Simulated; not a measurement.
A first try at a polarisability from point charges of BH₄NOSi, SMILES OB1N[SiH2]1, using the program, Python API.

The script, `bh4nosi.py`:
```python
# -*- coding: utf-8 -*-
import dft as az
import numpy as np

BASIS_SET = "def2-SVPD"
XC = "cam_b3lyp"


def main():
    geometry_ang = [
        ("O", (0.7323, 1.7767, 0.9257)),
        ("B", (0.002, 0.6161, 0.4406)),
        ("N", (-1.2816, -0.1028, -0.0788)),
        ("Si", (0.0793, -1.2937, -0.1049)),
        ("H", (1.0089, 2.2564, 0.0711)),
        ("H", (-1.4049, 0.242, -1.0446)),
        ("H", (0.1762, -2.1305, 1.109)),
        ("H", (0.78, -1.4214, -1.3739)),
    ]
    geometry = az.Crystal.molecule()
    for symbol, xyz in geometry_ang:
        geometry = geometry.atom(symbol, xyz)

    calculation = (
        geometry.calculation()
        .basis(gaussian=BASIS_SET)
        .functional(XC)
        .spin("collinear", total=3)
        .forces()
    )
    centre = np.mean([site.position_ang for site in geometry.cartesian_sites], axis=0)
    field = 2 * 14.399645 * 3.0 / 40.0 ** 2


    def dipole(axis, sign):
        arm = 40.0 * np.eye(3)[axis]
        pair = [{"charge": sign * 3.0, "position_ang": (centre - arm).tolist()}, {"charge": -sign * 3.0, "position_ang": (centre + arm).tolist()}]
        deck = calculation.input().set(az.key.basis.gaussian.point_charges, pair)
        return np.array(az.Session.from_dict(deck).plan().execute().report["charge_distribution"]["dipole_moment_e_ang"])


    print(f"field {field:.4f} V/A")
    alpha = np.array([(dipole(axis, 1) - dipole(axis, -1)) / (2 * field) * 14.399645 for axis in range(3)])
    print("polarisability tensor (A^3)")
    print(np.array2string(alpha, precision=3, suppress_small=True))
    print(f"mean {np.trace(alpha) / 3:.3f} A^3 = {np.trace(alpha) / 3 / 0.14818471:.2f} bohr^3")


if __name__ == "__main__":
    main()
```

```console
$ python bh4nosi.py
field 0.0540 V/A
Traceback (most recent call last):
  File "bh4nosi.py", line 50, in <module>
    main()
    ~~~~^^
  File "bh4nosi.py", line 43, in main
    alpha = np.array([(dipole(axis, 1) - dipole(axis, -1)) / (2 * field) * 14.399645 for axis in range(3)])
                       ~~~~~~^^^^^^^^^
  File "bh4nosi.py", line 39, in dipole
    return np.array(az.Session.from_dict(deck).plan().execute().report["charge_distribution"]["dipole_moment_e_ang"])
                    ~~~~~~~~~~~~~~~~~~~~^^^^^^
  ...
dft.GaussianBasisError: a molecule whose nuclei and cores have a total charge of 38 cannot have a net charge of 0 together with 3 unpaired electrons
$ echo $?
1
```
(Library frames cut from the traceback.)

Find the fault and give the corrected script.

The fault: the count of unpaired electrons doesn't fit the count of electrons. Mended:

```diff
--- before
+++ after
@@ -27,3 +27,2 @@
         .functional(XC)
-        .spin("collinear", total=3)
         .forces()
```

After the fix:

Output of `python bh4nosi.py`:
```text
field 0.0540 V/A
polarisability tensor (A^3)
[[ 7.622  0.212  0.253]
 [ 0.22  10.693  0.772]
 [ 0.252  0.771  7.616]]
mean 8.644 A^3 = 58.33 bohr^3
```

The geometry is a force-field or estimated start, not a minimum of this method, and the basis set is short of its limit. The field of two point charges is only nearly even. It ran for 47 s on 1 thread of Arm Neoverse N1, on a shared host, peak memory 0.33 GiB.

(A comment or docstring line of the script was reworded after the run, the code is as it ran; lines on the test bed's own set-up are left out of the output.)
